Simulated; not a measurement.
# CdAg: a line through an energy map

The task here is to estimate one member of a computed series from the others.

Program: an electronic-structure code. Level of theory: DFT PBE, scalar-relativistic, plane waves, PAW. These are calculated values, not measurements.

27 further runs of the same task are left out: 27 set aside as unsound or not needed.

## The structure to begin with

The structure is cubic, space group Pm-3m (No. 221). The conventional cell has a = 3.388 Å, b = 3.388 Å, c = 3.388 Å, α = 90.00°, β = 90.00°, γ = 90.00°. Around Cd (site symmetry m-3m) lie 8 Ag at 2.93 Å. Ag (site symmetry m-3m) is surrounded by 8 Cd at 2.93 Å.

Coordinates:

```
Cd Ag
1.0
     3.38791    0.00000    0.00000
     0.00000    3.38791    0.00000
     0.00000    0.00000    3.38791
Cd Ag
1 1
Direct
  0.50000 0.50000 0.50000
  0.00000 0.00000 0.00000
```

It is the result of an earlier relaxation at this level (volume 19.44 Å³/atom; gap on the mesh: none (metal)).

## What is varied

The energy is mapped over volume and the cell's shape.

- volume per atom: 7 values from 17.89 to 21.00 Å³
- c/a of the conventional cell: 9 values from 0.870 to 1.518

Nothing else is relaxed (symmetry fixes all fractional coordinates). Energies count from the relaxed crystal. Points are written as (first, second).

The first run:

The input, input.yaml:

```yaml
crystal:
  lattice:
    - [2.8672701662, 0.0, 0.0]
    - [0.0, 2.8672701662, 0.0]
    - [0.0, 0.0, 4.3516559312]
  atoms:
    - { symbol: Cd, position: [0.5, 0.5, 0.5] }
    - { symbol: Ag, position: [0.0, 0.0, 0.0] }
basis:
  ecutwfc: 420
kpoints:
  mp_grid: { grid: [14, 14, 14] }
hamiltonian:
  xc: pbe
scf:
  occupations: { method: gaussian, width: 0.15 }
output:
  forces: true
  stress: true
  eigenvalues: true
```

Run with:

```
> dft run input.yaml --threads 1 --pin off --max-ram 2048MiB --backend cpu --events-out ev --progress --plain --runs-dir out
```

Steps of the session up to this table: The run at (17.89 Å³, 1.518); Point (18.41 Å³, 1.518); Point (18.93 Å³, 1.518); Grid point (19.44 Å³, 1.518); Point (19.96 Å³, 1.518); The run at (21.00 Å³, 1.518).

One of the session's tables, all rows but one given; the rest of the session is left out.

| volume per atom (Å³) | energy (meV/atom) | slope (meV/atom per Å³) | pressure (GPa) |
| --- | --- | --- | --- |
| 17.89 | 52.6 | −50 | 7.9 |
| 18.41 | 32.1 | −30 | 4.9 |
| 18.93 | 20.6 | −14 | 2.3 |
| 19.44 | 16.7 | −1 | 0.2 |
| 19.96 | ? | ? | ? |
| 20.48 | 27.0 | 20 | −3.1 |
| 21.00 | 39.1 | 27 | −4.4 |

Estimate the missing values for volume per atom (Å³) = 19.96.

Worked estimate for «energy (meV/atom)». A straight line through the neighbours (19.44, 16.7) and (20.48, 27.0) gives 16.7 + (27.0 − 16.7) × (19.96 − 19.44) / (20.48 − 19.44) = 21.9; a parabola fitted to 4 rows on both sides gives 19.2.

As computed: energy (meV/atom): 19.2; slope (meV/atom per Å³): 10; pressure (GPa): −1.6. In «energy (meV/atom)» the line misses by +2.7 and the parabola by 0.0.

Energies count from the relaxed crystal. Rows without a step come from runs not printed here or follow by symmetry. Slopes come from the forces (and the stress, where the cell changes), not from differences of energies.

In words: Along the line the energy is lowest at 19.44 Å³, 16.7 meV/atom from the zero. A fit to energies and slopes at the lowest point and its two neighbours puts the minimum at 19.485 Å³, with a curvature of about 23 meV/atom per (Å³)². V·d²E/dV² there is about 72 GPa, a bulk modulus under this line's constraint. The well is lopsided: two grid steps out, the energy rises by 15.4 meV/atom towards smaller values and 10.3 meV/atom towards larger ones. The highest point computed, at 17.89 Å³, lies 35.9 meV/atom above the lowest. This is one cut through a surface in two coordinates; the map's lowest point lies off it.

Time and hardware: 8 timed runs behind this (inputs of 2 atoms) took 15 s to 17 min of wall time each (median 16 s), on one thread of Arm Neoverse N1. For example: PBE single point (6 runs), 15 to 18 s each; PBE cell relaxation, 30 s. The times give a sense of scale, and aren't a controlled comparison. The hosts were shared, and the program was a development build.
